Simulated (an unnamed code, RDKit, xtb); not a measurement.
# Si4H10SO: ranking a sample of isomers

Which of a sample of isomers of Si4H10SO is the most stable in the gas at 298.15 K, and what are its properties? The sample is small against all isomers, and the most stable one of this formula need not be in it.

Plan: many cheap relaxations first (GFN2-xTB), then density-functional screening, relaxation at B3LYP/def2-SVP, vibrations (at GFN2-xTB) and a final energy. The numbers are computed, not measured.

## Step 1: Candidates

Isomers were taken from a list of plausible structures; this is a sample, not all of them. That gives 4 candidates.

```
label                         SMILES     spin
 c169     [SiH3][SiH2]O[SiH2]S[SiH3]  singlet
 c192  [SiH3]O[Si@@H](S)[SiH2][SiH3]  singlet
 c626     [SiH3][SiH2][SiH2]O[SiH2]S  singlet
 c668     [SiH3]O[SiH2][SiH2]S[SiH3]  singlet
```

Candidates are built by distance geometry, with a force field where one applies, in up to four conformers (letters a to d).

## Step 2: First filter: tight binding

All 16 starts are relaxed the same way. One of them, c169c (taken from a list of plausible isomers, embedded by distance geometry and MMFF94), in full:

File start.xyz:

```xyz
16
c169c
O      1.146761     0.685878     0.649447
S     -0.593455    -1.223776    -1.069825
Si     1.323805     2.433792    -2.180077
Si     1.949931     1.998383     0.026374
Si     1.017890    -0.953533     0.346454
Si    -2.123882    -0.866958     0.348624
H     -0.145095     2.658786    -2.291528
H      2.014598     3.686503    -2.684885
H      1.718520     1.309603    -3.088415
H      3.395294     1.775067     0.140846
H      1.616796     3.177066     0.886879
H      2.282321    -1.468029    -0.247364
H      0.754136    -1.648685     1.618537
H     -2.030292    -1.912628     1.452760
H     -2.034958     0.465262     0.899041
H     -3.455184    -1.025634    -0.322196
```

On the command line:

```bash
$ xtb start.xyz --gfn 2 --opt
```

Output, shortened:

```text
* xtb version 6.7.1
[...]
          :  # basis functions                  64          :
[...]
          :  # electrons                        38          :
[...]
          :  Hamiltonian                  GFN2-xTB          :
[...]
          :  net charge                          0          :
          :  unpaired electrons                  0          :
[...]
   *** convergence criteria satisfied after 16 iterations ***
[...]
   *** GEOMETRY OPTIMIZATION CONVERGED AFTER 23 ITERATIONS ***
[...]
   *** convergence criteria satisfied after 3 iterations ***
[...]
         ::                     SUMMARY                     ::
         :::::::::::::::::::::::::::::::::::::::::::::::::::::
         :: total energy             -19.492021961933 Eh    ::
         :: gradient norm              0.000710633989 Eh/a0 ::
         :: HOMO-LUMO gap              4.114860276156 eV    ::
         ::.................................................::
         :: SCC energy               -19.638134955919 Eh    ::
         :: -> isotropic ES            0.079209629233 Eh    ::
         :: -> anisotropic ES         -0.002275957476 Eh    ::
         :: -> anisotropic XC          0.002358707175 Eh    ::
         :: -> dispersion             -0.016476596950 Eh    ::
         :: repulsion energy           0.146112993986 Eh    ::
         :: add. restraining           0.000000000000 Eh    ::
         :: total charge               0.000000000000 e     ::
         :::::::::::::::::::::::::::::::::::::::::::::::::::::
[...]
        19        2.0000           -0.3697119             -10.0604 (HOMO)
        20                         -0.2184936              -5.9455 (LUMO)
[...]
     #   Z          covCN         q      C6AA      α(0)
     1   8          1.540    -0.475    22.443     6.391
     2  16          1.751    -0.477   162.399    21.450
     3  14          3.696     0.375   100.320    19.184
     4  14          3.605     0.457    99.082    19.114
     5  14          3.559     0.561    97.331    18.991
     6  14          3.650     0.490    97.774    18.958
     7   1          0.917    -0.105     5.733     3.745
     8   1          0.917    -0.126     6.581     4.012
     9   1          0.918    -0.094     5.361     3.621
    10   1          0.917    -0.097     5.451     3.652
    11   1          0.916    -0.100     5.553     3.686
    12   1          0.922    -0.072     4.671     3.380
    13   1          0.921    -0.078     4.840     3.441
    14   1          0.919    -0.086     5.098     3.531
[...]
     #   Z sym  total        # sym  WBO       # sym  WBO       # sym  WBO
 ---------------------------------------------------------------------------
     1   8      2.314 --     5      1.166     4      0.998
     2  16      2.100 --     6      0.975     5      0.903
     3  14      3.631 --     8      0.902     9      0.898     7      0.898
                             4      0.838
     4  14      3.768 --     1      0.998    10      0.888    11      0.888
                             3      0.838
     5  14      3.915 --     1      1.166     2      0.903    12      0.878
                            13      0.875
     6  14      3.697 --     2      0.975    16      0.895    14      0.892
                            15      0.887
     7   1      0.989 --     3      0.898
     8   1      0.983 --     3      0.902
     9   1      0.991 --     3      0.898
[...]
molecular dipole:
                 x           y           z       tot (Debye)
 q only:        0.044       0.778       0.410
   full:        0.199       0.642       0.815       2.685
molecular quadrupole (traceless):
[...]
          | TOTAL ENERGY              -19.492021961933 Eh   |
          | GRADIENT NORM               0.000710633989 Eh/α |
          | HOMO-LUMO GAP               4.114860276156 eV   |
           -------------------------------------------------
[...]
```

## Step 3: The minima found

16 of the 16 relaxations converged. 16 distinct structures remain:

| label | start | SMILES after | spin | energy (kcal/mol) |
| --- | --- | --- | --- | --- |
| c668b | drawn | [SiH3]O[SiH2][SiH2]S[SiH3] | singlet | 0.0 |
| c668c | drawn | [SiH3]O[SiH2][SiH2]S[SiH3] | singlet | 0.2 |
| c668a | drawn | [SiH3]O[SiH2][SiH2]S[SiH3] | singlet | 0.3 |
| c668d | drawn | [SiH3]O[SiH2][SiH2]S[SiH3] | singlet | 0.6 |
| c169c | drawn | [SiH3][SiH2]O[SiH2]S[SiH3] | singlet | 0.7 |
| c169d | drawn | [SiH3][SiH2]O[SiH2]S[SiH3] | singlet | 1.4 |
| c169b | drawn | [SiH3][SiH2]O[SiH2]S[SiH3] | singlet | 1.8 |
| c169a | drawn | [SiH3][SiH2]O[SiH2]S[SiH3] | singlet | 1.8 |
| c192b | drawn | [SiH3]O[Si@@H](S)[SiH2][SiH3] | singlet | 28.6 |
| c192c | drawn | [SiH3]O[Si@@H](S)[SiH2][SiH3] | singlet | 28.6 |
| c192d | drawn | [SiH3]O[Si@@H](S)[SiH2][SiH3] | singlet | 28.6 |
| c626c | drawn | [SiH3][SiH2][SiH2]O[SiH2]S | singlet | 28.6 |
| c626a | drawn | [SiH3][SiH2][SiH2]O[SiH2]S | singlet | 29.6 |
| c192a | drawn | [SiH3]O[Si@@H](S)[SiH2][SiH3] | singlet | 30.8 |
| c626b | drawn | [SiH3][SiH2][SiH2]O[SiH2]S | singlet | 30.9 |
| c626d | drawn | [SiH3][SiH2][SiH2]O[SiH2]S | singlet | 31.3 |

## Step 4: Second filter: single points

A choice of the minima (the low ones first, few conformers of a pattern, up to a cap) and the lowest that fell apart get a single point at r2SCAN-D4/def2-SVP on the tight-binding geometry, and one at HF/STO-3G for comparison. The lowest singlets are also tried as triplets at the same geometry (label ending in t). Within 30 kcal/mol but not screened, among others: c668a, c668d, c169b, c169a, c192d. The first, c668b:

File input.yaml:

```yaml
crystal:
  periodic: [false, false, false]
  atoms:
    - symbol: O
      position_ang: [-1.029214, -0.778652, 0.474926]
    - symbol: S
      position_ang: [3.103869, -2.317647, -0.645184]
    - symbol: Si
      position_ang: [-1.388078, 0.600951, -0.292217]
    - symbol: Si
      position_ang: [-0.223828, -2.078655, 1.021102]
    - symbol: Si
      position_ang: [1.026851, -2.927212, -0.723381]
    - symbol: Si
      position_ang: [2.996019, -0.184573, -0.784546]
    - symbol: H
      position_ang: [-2.831597, 0.546841, -0.497724]
    - symbol: H
      position_ang: [-0.975282, 1.696732, 0.581235]
    - symbol: H
      position_ang: [-0.641169, 0.614165, -1.551556]
    - symbol: H
      position_ang: [0.536938, -1.608849, 2.184996]
    - symbol: H
      position_ang: [-1.284206, -2.984365, 1.468321]
    - symbol: H
      position_ang: [1.184525, -4.379136, -0.711587]
    - symbol: H
      position_ang: [0.582362, -2.554498, -2.072937]
    - symbol: H
      position_ang: [2.143989, 0.313124, 0.290548]
    - symbol: H
      position_ang: [2.435734, 0.173610, -2.083503]
    - symbol: H
      position_ang: [4.380952, 0.231992, -0.650838]
basis:
  gaussian: {orbitals: def2-SVP}
hamiltonian: {xc: r2scan, dispersion: d4}
scf: {lower_state_search: "off"}
```

On the command line:

```bash
$ dft run input.yaml --threads 4 --pin off --max-ram 7830MiB --events-out events.jsonl --progress --plain --runs-dir runs
```

Output, shortened:

```text
Warning: RAYON_NUM_THREADS=4 ignored (pool sized by the plan → 4); use --threads N
Functional definition: r2SCAN
  name "r2SCAN"
[...]
1712 factors; their error is unknown
[...]
mean field -44538.86230818 eV, -1636.7730003004 hartree, gradient 3.0e-6 eV, S^2 0.000000; 0 other end points of the search recorded, 0 dependent functions left out
reference -44538.86232185 eV, -1636.7730008028 hartree; 45, 45 occupied and 109, 109 virtual orbitals, 1712 factors
Total energy: -44539.00066001 eV, -1636.7780846363 hartree
Checks for a lower state left out: stability, starts, cluster_reference, orbital_swaps, neighbouring_geometries, increment
```

It took 2.8 s on 4 threads of Arm Neoverse V1, shared host; peak memory 0.22 GiB.

Relative energies in kcal/mol, each column from its lowest structure that stays in one piece:

```csv
label,SMILES,spin,GFN2-xTB,HF/STO-3G,r2SCAN-D4/def2-SVP
c169c,[SiH3][SiH2]O[SiH2]S[SiH3],singlet,0.7,1.9,0.0
c169d,[SiH3][SiH2]O[SiH2]S[SiH3],singlet,1.4,0.0,1.1
c668c,[SiH3]O[SiH2][SiH2]S[SiH3],singlet,0.2,6.5,5.0
c668b,[SiH3]O[SiH2][SiH2]S[SiH3],singlet,0.0,6.6,5.9
c626a,[SiH3][SiH2][SiH2]O[SiH2]S,singlet,29.6,10.6,11.1
c192b,[SiH3]O[Si@@H](S)[SiH2][SiH3],singlet,28.6,13.0,13.5
c626c,[SiH3][SiH2][SiH2]O[SiH2]S,singlet,28.6,12.5,13.6
c192c,[SiH3]O[Si@@H](S)[SiH2][SiH3],singlet,28.6,12.5,14.0
c668ct,[SiH3]O[SiH2][SiH2]S[SiH3],triplet,–,–,112.8
c169ct,[SiH3][SiH2]O[SiH2]S[SiH3],triplet,–,–,126.1
```

Measured from c169c, GFN2-xTB misplaces c626a by 18 kcal/mol against r2SCAN-D4/def2-SVP, so minima dropped on its energies alone could hide the lowest isomer.

## Step 5: Refinement at B3LYP/def2-SVP

4 candidates are relaxed at B3LYP/def2-SVP (chosen among the lowest in one piece, one conformer a pattern). The first, c169c:

File input.yaml:

```yaml
crystal:
  periodic: [false, false, false]
  atoms:
    - {symbol: O, position_ang: [1.667036, 0.325513, 0.517818]}
    - {symbol: S, position_ang: [-0.401365, -1.452371, -0.921616]}
    - {symbol: Si, position_ang: [0.988880, 2.234025, -2.024671]}
    - {symbol: Si, position_ang: [1.755056, 1.916034, 0.127000]}
    - {symbol: Si, position_ang: [1.332780, -1.232532, 0.326461]}
    - {symbol: Si, position_ang: [-1.894700, -0.370858, 0.162172]}
    - {symbol: H, position_ang: [-0.474935, 2.336001, -2.103823]}
    - {symbol: H, position_ang: [1.515583, 3.498296, -2.555018]}
    - {symbol: H, position_ang: [1.388279, 1.177939, -2.959490]}
    - {symbol: H, position_ang: [3.170269, 2.212908, 0.376466]}
    - {symbol: H, position_ang: [0.965032, 2.542686, 1.196870]}
    - {symbol: H, position_ang: [2.394186, -1.874033, -0.423011]}
    - {symbol: H, position_ang: [1.058836, -1.741476, 1.660086]}
    - {symbol: H, position_ang: [-2.073744, -0.991468, 1.470591]}
    - {symbol: H, position_ang: [-1.483813, 1.021872, 0.313244]}
    - {symbol: H, position_ang: [-3.070193, -0.511440, -0.678407]}
basis:
  gaussian: {orbitals: def2-SVP}
scf: {lower_state_search: "off"}
hamiltonian: {xc: {name: B3LYP}}
relax: {f_tol: 0.006}
```

On the command line:

```bash
$ dft run input.yaml --threads 4 --pin off --max-ram 7830MiB --events-out events.jsonl --progress --plain --runs-dir runs
```

Output, shortened:

```text
Warning: RAYON_NUM_THREADS=4 ignored (pool sized by the plan → 4); use --threads N
[...]
Functional definition: B3LYP
  name "B3LYP"
[...]
1552 factors; integrals over basis functions are off by at most 4.9e-4 eV
[...]
mean field -44546.43088799 eV, -1637.0511404782 hartree, gradient 5.6e-6 eV, S^2 0.000000; 0 other end points of the search recorded, 0 dependent functions left out
[...]
reference -44546.43124022 eV, -1637.0511534227 hartree; 45, 45 occupied and 109, 109 virtual orbitals, 1552 factors
relax step   1: F+E_penalty+E_count = -44546.43088799 eV  Δ(F+E_penalty+E_count) = +0.000e0 eV  max|allowed force component| = 7.020e-1 eV/Å  Δτ_max = 0.0000 Å  (14 SCF iters, accepted)
[...]
relax step  12: F+E_penalty+E_count = -44546.79651616 eV  Δ(F+E_penalty+E_count) = -5.693e-4 eV  max|allowed force component| = 3.084e-2 eV/Å  Δτ_max = 0.0688 Å  (17 SCF iters, accepted)
[...]
Atom 7 at     1.440387     3.758622    -2.488859 Å, force    -0.000530    -0.001287     0.000400 eV/Å
Atom 8 at     1.330869     1.406105    -3.065599 Å, force     0.000164    -0.000321    -0.000296 eV/Å
Atom 9 at     3.609473     1.885642    -0.253506 Å, force     0.001782    -0.000073    -0.000198 eV/Å
Atom 10 at     1.886875     3.038072     0.993127 Å, force    -0.000324     0.001065     0.000624 eV/Å
Atom 11 at     2.359504    -1.883423     0.061117 Å, force    -0.000288     0.000179     0.000073 eV/Å
Atom 12 at     0.709155    -1.542643     1.853246 Å, force     0.000256     0.000279    -0.000655 eV/Å
Atom 13 at    -2.369801    -1.590222     1.250209 Å, force    -0.000658     0.001685    -0.001247 eV/Å
Atom 14 at    -2.001118     0.695695     0.529726 Å, force     0.000037    -0.002738    -0.001256 eV/Å
Atom 15 at    -3.213830    -0.848216    -0.914349 Å, force     0.001370     0.000373     0.000816 eV/Å
Dipole moment:    -0.039845     0.045897     0.141892 e Å
Checks for a lower state left out: stability, starts, cluster_reference, orbital_swaps, neighbouring_geometries, increment
```

It took 2.2 min on 4 threads of Arm Neoverse V1, shared host; peak memory 0.43 GiB.

Energy change by step (eV): 0.0000, -0.2977, -0.3344, -0.3516, -0.3173, -0.3601, -0.3626, -0.3632, -0.3637, -0.3643, -0.3651, -0.3656, -0.3661, -0.3664, -0.3668, -0.3669, -0.3672, -0.3674, -0.3675, -0.3676, -0.3677, -0.3677, -0.3678, -0.3678, -0.3679, -0.3679, -0.3680, -0.3680, -0.3681, -0.3681.

After the run. Bond lengths: O1–Si4 1.674 Å, Si3–Si4 2.362 Å, O1–Si5 1.652 Å, S2–Si5 2.164 Å, S2–Si6 2.170 Å, Si3–H7 1.492 Å, Si3–H8 1.496 Å, Si3–H9 1.491 Å, Si4–H10 1.495 Å, Si4–H11 1.491 Å, Si5–H12 1.487 Å, Si5–H13 1.485 Å, Si6–H14 1.490 Å, Si6–H15 1.490 Å, Si6–H16 1.487 Å. Some angles: O1–Si4–Si3 112.3°, Si4–O1–Si5 149.3°, O1–Si5–S2 112.2°, Si5–S2–Si6 101.9°, O1–Si4–H10 109.2°, O1–Si4–H11 107.4°, Si3–Si4–H10 109.6°, Si3–Si4–H11 110.1°, Si4–Si3–H7 111.2°, Si4–Si3–H8 107.8°.

## Step 6: Ranking at B3LYP/def2-SVP

```
label     spin  r2SCAN-D4/def2-SVP (kcal/mol)  B3LYP/def2-SVP, relaxed (kcal/mol)     time
c169c  singlet                            0.0                                 0.0  2.2 min
c668c  singlet                            5.0                                 3.7     95 s
c626a  singlet                           11.1                                10.6     67 s
c192b  singlet                           13.5                                11.2  2.1 min
```

c169c: Bond lengths: O1–Si4 1.674 Å, Si3–Si4 2.362 Å, O1–Si5 1.652 Å, S2–Si5 2.164 Å, S2–Si6 2.170 Å, Si3–H7 1.492 Å, Si3–H8 1.496 Å, Si3–H9 1.491 Å, Si4–H10 1.495 Å, Si4–H11 1.491 Å, Si5–H12 1.487 Å, Si5–H13 1.485 Å, Si6–H14 1.490 Å, Si6–H15 1.490 Å, Si6–H16 1.487 Å. Some angles: O1–Si4–Si3 112.3°, Si4–O1–Si5 149.3°, O1–Si5–S2 112.2°, Si5–S2–Si6 101.9°, O1–Si4–H10 109.2°, O1–Si4–H11 107.4°, Si3–Si4–H10 109.6°, Si3–Si4–H11 110.1°, Si4–Si3–H7 111.2°, Si4–Si3–H8 107.8°.

c668c: Bond lengths: O1–Si3 1.665 Å, O1–Si4 1.669 Å, S2–Si5 2.174 Å, Si4–Si5 2.357 Å, S2–Si6 2.170 Å, Si3–H7 1.487 Å, Si3–H8 1.492 Å, Si3–H9 1.492 Å, Si4–H10 1.497 Å, Si4–H11 1.495 Å, Si5–H12 1.492 Å, Si5–H13 1.494 Å, Si6–H14 1.488 Å, Si6–H15 1.489 Å, Si6–H16 1.490 Å. Some angles: Si3–O1–Si4 147.3°, O1–Si4–Si5 107.3°, S2–Si5–Si4 111.8°, Si5–S2–Si6 102.9°, O1–Si3–H7 108.2°, O1–Si3–H8 110.4°, O1–Si3–H9 110.2°, O1–Si4–H10 110.0°, O1–Si4–H11 110.2°, Si5–Si4–H10 111.1°.

c626a: Bond lengths: Si3–Si4 2.358 Å, O1–Si5 1.674 Å, Si4–Si5 2.362 Å, O1–Si6 1.656 Å, S2–Si6 2.159 Å, Si3–H7 1.494 Å, Si3–H8 1.493 Å, Si3–H9 1.493 Å, Si4–H10 1.494 Å, Si4–H11 1.498 Å, Si5–H12 1.491 Å, Si5–H13 1.496 Å, Si6–H14 1.484 Å, Si6–H15 1.487 Å, S2–H16 1.354 Å. Some angles: Si3–Si4–Si5 111.9°, O1–Si5–Si4 111.2°, Si5–O1–Si6 146.9°, O1–Si6–S2 112.9°, Si3–Si4–H10 110.0°, Si3–Si4–H11 108.4°, Si5–Si4–H10 110.8°, Si5–Si4–H11 107.5°, Si4–Si3–H7 109.9°, Si4–Si3–H8 110.4°.

c192b: Bond lengths: O1–Si3 1.665 Å, O1–Si4 1.663 Å, S2–Si4 2.169 Å, Si4–Si5 2.358 Å, Si5–Si6 2.360 Å, Si3–H7 1.488 Å, Si3–H8 1.491 Å, Si3–H9 1.491 Å, Si4–H10 1.490 Å, S2–H11 1.355 Å, Si5–H12 1.495 Å, Si5–H13 1.496 Å, Si6–H14 1.493 Å, Si6–H15 1.493 Å, Si6–H16 1.492 Å. Some angles: Si3–O1–Si4 149.4°, O1–Si4–S2 112.2°, O1–Si4–Si5 109.8°, S2–Si4–Si5 106.3°, Si4–Si5–Si6 112.3°, O1–Si3–H7 107.9°, O1–Si3–H8 110.6°, O1–Si3–H9 110.5°, O1–Si4–H10 106.9°, S2–Si4–H10 108.8°.

## Step 7: Are they minima? Harmonic frequencies

The lowest few in one piece go on as finalists. In this search the thermal terms come from GFN2-xTB at its own nearest minimum. The first, c169c:

File start.xyz:

```xyz
16
c169c
O      1.638733     0.513192     0.702133
S     -0.315832    -1.352178    -0.975984
Si     1.000681     2.410033    -2.013321
Si     2.138528     1.950237     0.004645
Si     1.207039    -1.072984     0.535197
Si    -2.107296    -0.718006     0.070619
H     -0.476180     2.441170    -1.803729
H      1.440387     3.758622    -2.488859
H      1.330869     1.406105    -3.065599
H      3.609473     1.885642    -0.253506
H      1.886875     3.038072     0.993127
H      2.359504    -1.883423     0.061117
H      0.709155    -1.542643     1.853246
H     -2.369801    -1.590222     1.250209
H     -2.001118     0.695695     0.529726
H     -3.213830    -0.848216    -0.914349
```

On the command line:

```bash
$ xtb start.xyz --gfn 2 --ohess tight
```

Output, shortened:

```text
* xtb version 6.7.1
[...]
          :  # basis functions                  64          :
[...]
          :  # electrons                        38          :
[...]
          :  Hamiltonian                  GFN2-xTB          :
[...]
          :  net charge                          0          :
          :  unpaired electrons                  0          :
[...]
   *** convergence criteria satisfied after 15 iterations ***
[...]
   *** GEOMETRY OPTIMIZATION CONVERGED AFTER 44 ITERATIONS ***
[...]
   *** convergence criteria satisfied after 3 iterations ***
[...]
         ::                     SUMMARY                     ::
         :::::::::::::::::::::::::::::::::::::::::::::::::::::
         :: total energy             -19.492036928065 Eh    ::
         :: gradient norm              0.000132394510 Eh/a0 ::
         :: HOMO-LUMO gap              4.114449430390 eV    ::
         ::.................................................::
         :: SCC energy               -19.638193564020 Eh    ::
         :: -> isotropic ES            0.079326633789 Eh    ::
         :: -> anisotropic ES         -0.002352552275 Eh    ::
         :: -> anisotropic XC          0.002324570747 Eh    ::
         :: -> dispersion             -0.016492640685 Eh    ::
         :: repulsion energy           0.146156635955 Eh    ::
         :: add. restraining           0.000000000000 Eh    ::
         :: total charge               0.000000000000 e     ::
         :::::::::::::::::::::::::::::::::::::::::::::::::::::
[...]
        19        2.0000           -0.3696884             -10.0597 (HOMO)
        20                         -0.2184851              -5.9453 (LUMO)
[...]
molecular dipole:
                 x           y           z       tot (Debye)
 q only:        0.045       0.779       0.396
   full:        0.204       0.648       0.805       2.677
molecular quadrupole (traceless):
[...]
          | TOTAL ENERGY              -19.492036928081 Eh   |
          | TOTAL ENTHALPY            -19.390194921165 Eh   |
          | TOTAL FREE ENERGY         -19.444391090122 Eh   |
          | GRADIENT NORM               0.000132275440 Eh/α |
[...]
```

## Step 8: Thermal terms of the finalists

As xtb prints them, at 298.15 K, with its own treatment of low modes:

| label | SMILES | spin | lowest mode (cm⁻¹) | zero-point (kcal/mol) | G − E (kcal/mol) |
| --- | --- | --- | --- | --- | --- |
| c169c | [SiH3][SiH2]O[SiH2]S[SiH3] | singlet | 28 | 55.0 | 29.9 |
| c668c | [SiH3]O[SiH2][SiH2]S[SiH3] | singlet | 5i | 54.9 | 29.1 |
| c626a | [SiH3][SiH2][SiH2]O[SiH2]S | singlet | 7 | 54.2 | 28.8 |
| c192b | [SiH3]O[Si@@H](S)[SiH2][SiH3] | singlet | 21 | 53.8 | 28.0 |

c668c keeps an imaginary mode, a small one that points to a nearly free motion; the harmonic terms are rough for it.

(Continued in part 2 of 2.)
